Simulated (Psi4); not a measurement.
**GeH3Cl (GeClH3): HF/cc-pVTZ**

Aim: the vertical ionisation energy of GeH3Cl (GeClH3) at HF/cc-pVTZ, from 2 runs. The job is set up through a Python script.

The results are computed with Psi4 1.11.

6 further runs of the same task are left out: 5 that didn't finish, 1 set aside as unsound or not needed.

## 1. Starting point

The species is GeH3Cl (5 atoms), meant as a singlet with charge 0. As SMILES, `[H][Ge]([H])([H])[Cl]`. Geometry: a GFN2-xTB relaxation, a rough one for these elements and not checked as a minimum.

Bond lengths: Ge1–Cl2 2.085 Å, Ge1–H3 1.500 Å, Ge1–H4 1.500 Å, Ge1–H5 1.500 Å. Angles: Cl2–Ge1–H3 108.9°, Cl2–Ge1–H4 108.9°, Cl2–Ge1–H5 109.0°, H3–Ge1–H4 110.0°, H3–Ge1–H5 110.0°, H4–Ge1–H5 110.0°.

## 2. Energy and forces at HF/cc-pVTZ

Input file clgeh3.xyz:

```xyz
5
ClGeH3
Ge    -0.000930     0.001050    -0.125220
Cl     0.012430    -0.018860     1.959980
H      1.414720     0.010340    -0.620760
H     -0.717310     1.232700    -0.593990
H     -0.708910    -1.225240    -0.620000
```

Input file run.py:

```python
import psi4

psi4.set_memory(1600000000)
psi4.set_num_threads(1)
psi4.core.set_output_file('run.log', False)

with open('clgeh3.xyz') as f:
    atoms = ''.join(f.readlines()[2:])
geom = psi4.geometry('0 1\n' + atoms + 'symmetry c1\nno_reorient\nno_com')

psi4.set_options({
    'basis': 'cc-pVTZ',
    'puream': True,
    'e_convergence': 1e-09,
    'd_convergence': 1e-08,
    'scf_type': 'pk',
})

E, wfn = psi4.gradient("hf", molecule=geom, return_wfn=True)
psi4.oeprop(wfn, "DIPOLE", "MULLIKEN_CHARGES", "MAYER_INDICES")
print('gradient / Eh bohr^-1')
print(E.np.round(6))
print(f'energy = {wfn.energy():.10f} Eh')
for k, v in sorted(psi4.core.scalar_variables().items()):
    print(f'{k:45s} {v:18.10f}')
```

Started as:

```console
python run.py
```

run.log:

```text
[...]
  Running in c1 symmetry.
[...]
  Nuclear repulsion =  181.749033709909241
[...]
  Multiplicity = 1
[...]
  Nalpha       = 26
  Nbeta        = 26
[...]
    Number of basis functions: 119
[...]
   @RHF iter   1: -2535.68345843058705   -2.85170e+00   1.67749e-02 DIIS/ADIIS
[...]
   @RHF iter  11: -2536.70687549782633   -2.27374e-12   3.68681e-09 DIIS
[...]
    Orbital Energies [Eh]
    ---------------------
    Doubly Occupied:
       1A   -405.255766     2A   -104.824392     3A    -52.163525
       4A    -46.251126     5A    -46.250354     6A    -46.250352
       7A    -10.551612     8A     -8.018247     9A     -8.016814
      10A     -8.016814    11A     -7.210744    12A     -5.187776
      13A     -5.185165    14A     -5.185161    15A     -1.665328
      16A     -1.662248    17A     -1.662244    18A     -1.657080
      19A     -1.657073    20A     -1.093103    21A     -0.744593
      22A     -0.523533    23A     -0.523456    24A     -0.518733
      25A     -0.445574    26A     -0.445549
[...]
  @RHF Final Energy: -2536.70687549782633
   => Energetics <=
    Nuclear Repulsion Energy =            181.7490337099092415
    One-Electron Energy =               -3894.9790973843391839
    Two-Electron Energy =                1176.5231881766030710
    Total Energy =                      -2536.7068754978267862
[...]
  -Total Gradient:
     Atom            X                  Y                   Z
    ------   -----------------  -----------------  -----------------
       1        0.000142812561    -0.000280111665     0.023815585738
       2       -0.000193605580     0.000337593596    -0.030057198498
       3       -0.011643013771    -0.000079201795     0.002151782719
       4        0.005860862655    -0.010039347047     0.001980608375
       5        0.005832944135     0.010061066910     0.002109221661
[...]
 Multipole Moments:
 ------------------------------------------------------------------------------------
     Multipole            Electronic (a.u.)      Nuclear  (a.u.)        Total (a.u.)
 ------------------------------------------------------------------------------------
 L = 1.  Multiply by 2.5417464519 to convert [e a0] to [Debye]
 Dipole X            :         -0.3258479            0.3213479           -0.0045000
 Dipole Y            :          0.5147690           -0.5087521            0.0060169
 Dipole Z            :        -52.5861235           51.9256488           -0.6604747
 Magnitude           :                                                    0.6605175
[...]
  Mulliken Charges: (a.u.)
   Center  Symbol    Alpha    Beta     Spin     Total
       1    GE    15.70190 15.70190  0.00000  0.59621
       2    CL     8.65007  8.65007  0.00000 -0.30013
       3     H     0.54936  0.54936  0.00000 -0.09873
       4     H     0.54934  0.54934  0.00000 -0.09867
       5     H     0.54934  0.54934  0.00000 -0.09868
   Total alpha = 26.00000, Total beta = 26.00000, Total charge = -0.00000
  Mayer Bond Indices:
[...]
```

The script printed:

```text
gradient / Eh bohr^-1
[[ 1.4300e-04 -2.8000e-04  2.3816e-02]
 [-1.9400e-04  3.3800e-04 -3.0057e-02]
 [-1.1643e-02 -7.9000e-05  2.1520e-03]
 [ 5.8610e-03 -1.0039e-02  1.9810e-03]
 [ 5.8330e-03  1.0061e-02  2.1090e-03]]
energy = -2536.7068754978 Eh
CURRENT ENERGY                                  -2536.7068754978
CURRENT REFERENCE ENERGY                        -2536.7068754978
DD SOLVATION ENERGY                                 0.0000000000
HF KINETIC ENERGY                                2537.0207792024
HF POTENTIAL ENERGY                             -5073.7276547002
HF TOTAL ENERGY                                 -2536.7068754978
HF VIRIAL RATIO                                     1.9998762707
NUCLEAR REPULSION ENERGY                          181.7490337099
ONE-ELECTRON ENERGY                             -3894.9790973843
PCM POLARIZATION ENERGY                             0.0000000000
PE ENERGY                                           0.0000000000
SCF ITERATION ENERGY                            -2536.7068754978
SCF ITERATIONS                                     11.0000000000
SCF TOTAL ENERGY                                -2536.7068754978
TWO-ELECTRON ENERGY                              1176.5231881766
```

Run time: 3.3 min. Hardware: 1 thread of Intel Xeon Platinum 8259CL at 2.50GHz (Skylake/Cascade Lake), shared host; peak memory 1.4 GiB.

## 3. The doublet cation: a single-point energy at UHF/cc-pVTZ

Input file job.py:

```python
import psi4

psi4.set_memory('1600 MB')
psi4.set_num_threads(1)
psi4.set_output_file('run.log', False)

molecule = psi4.geometry("""
1 2
Ge    -0.000930     0.001050    -0.125220
Cl     0.012430    -0.018860     1.959980
H      1.414720     0.010340    -0.620760
H     -0.717310     1.232700    -0.593990
H     -0.708910    -1.225240    -0.620000
symmetry c1
no_reorient
no_com
""")

options = {'reference': 'uhf', 'puream': True, 'e_convergence': 1e-09, 'd_convergence': 1e-06, 'scf_type': 'pk', 'maxiter': 150, 'level_shift': 0.3, 'level_shift_cutoff': 1e-09}
psi4.set_options(options)

E, wfn = psi4.energy('hf/cc-pVTZ', molecule=molecule, return_wfn=True)
psi4.oeprop(wfn, 'MAYER_INDICES', 'MULLIKEN_CHARGES', 'QUADRUPOLE')
print(f'hf/cc-pVTZ energy: {E:.10f} Eh')
```

Started as:

```console
python job.py
```

run.log:

```text
[...]
  Running in c1 symmetry.
[...]
  Nuclear repulsion =  181.749033709909241
[...]
  Multiplicity = 2
[...]
  Nalpha       = 26
  Nbeta        = 25
[...]
    Number of basis functions: 119
[...]
   @UHF iter   1: -2535.27944487104105   -2.44768e+00   1.68050e-02 DIIS/ADIIS/SHIFT
[...]
   @UHF iter  22: -2536.31291022592404   -7.69433e-10   6.74059e-08 DIIS/SHIFT
[...]
   @S^2 Observed:                7.638216939E-01
[...]
    Orbital Energies [Eh]
    ---------------------
    Alpha Occupied:
       1A   -405.482332     2A   -105.216304     3A    -52.391229
       4A    -46.479255     5A    -46.477634     6A    -46.477352
       7A    -10.938963     8A     -8.423571     9A     -8.400418
      10A     -8.398938    11A     -7.437713    12A     -5.416608
      13A     -5.410963    14A     -5.410165    15A     -1.895860
      16A     -1.889577    17A     -1.888576    18A     -1.881579
      19A     -1.881553    20A     -1.477631    21A     -0.993643
      22A     -0.896609    23A     -0.826088    24A     -0.820811
      25A     -0.709059    26A     -0.691547
    Alpha Virtual:
[...]
  @UHF Final Energy: -2536.31291022592404
   => Energetics <=
    Nuclear Repulsion Energy =            181.7490337099092415
    One-Electron Energy =               -3880.8574525530411847
    Two-Electron Energy =                1162.7955086172080428
    Total Energy =                      -2536.3129102259235879
  UHF NO Occupations:
  HONO-2 :   24  A 1.9981268
  HONO-1 :   25  A 1.9958864
[...]
 Multipole Moments:
 ------------------------------------------------------------------------------------
     Multipole            Electronic (a.u.)      Nuclear  (a.u.)        Total (a.u.)
 ------------------------------------------------------------------------------------
 L = 1.  Multiply by 2.5417464519 to convert [e a0] to [Debye]
 Dipole X            :         -0.2704303            0.3213479            0.0509176
 Dipole Y            :          0.5331076           -0.5087521            0.0243555
 Dipole Z            :        -50.2649425           51.9256488            1.6607063
 Magnitude           :                                                    1.6616652
 L = 2.  Multiply by 1.3450342976 to convert [e a0^2] to [Debye ang]
 Quadrupole XX       :        -30.6562625           10.7888081          -19.8674544
 Quadrupole XY       :         -0.5082687           -0.0179678           -0.5262365
[...]
  Mulliken Charges: (a.u.)
   Center  Symbol    Alpha    Beta     Spin     Total
       1    GE    15.70668 15.81012 -0.10344  0.48320
       2    CL     8.76723  7.80100  0.96623  0.43177
       3     H     0.52086  0.43925  0.08161  0.03990
       4     H     0.51307  0.45458  0.05849  0.03236
       5     H     0.49217  0.49506 -0.00289  0.01278
   Total alpha = 26.00000, Total beta = 25.00000, Total charge =  1.00000
  Mayer Bond Indices:
  Total Bond Index:
[...]
```

The script printed:

```text
hf/cc-pVTZ energy: -2536.3129102259 Eh
```

It took 47 s on 1 thread of Intel Xeon Platinum 8259CL at 2.50GHz (Skylake/Cascade Lake), shared host; peak memory 1.4 GiB.

## 4. Results

Level: HF/cc-pVTZ.

| quantity | value |
| --- | --- |
| singlet GeH3Cl: total energy | -2536.70688 Eh |
| singlet GeH3Cl: dipole moment | 1.68 D |
| singlet GeH3Cl: HOMO energy | -12.12 eV |
| singlet GeH3Cl: LUMO energy | 2.95 eV |
| singlet GeH3Cl: HOMO–LUMO gap | 15.07 eV |
| singlet GeH3Cl: largest force on an atom | 1.546 eV/Å |
| doublet cation: total energy | -2536.31291 Eh |
| doublet cation: HOMO energy (highest over α and β) | -18.60 eV |
| doublet cation: ⟨S²⟩ | 0.764 |
| vertical ionisation energy (to the doublet cation) | 10.720 eV |

**Reading.** Removing an electron at fixed nuclei costs 10.72 eV (1034 kJ/mol). The largest force (singlet GeH3Cl) is 1.55 eV/Å: the shape isn't a stationary point for this species at this level. The negative HOMO energy of the first species, 12.12 eV, lies 1.40 eV above that difference.
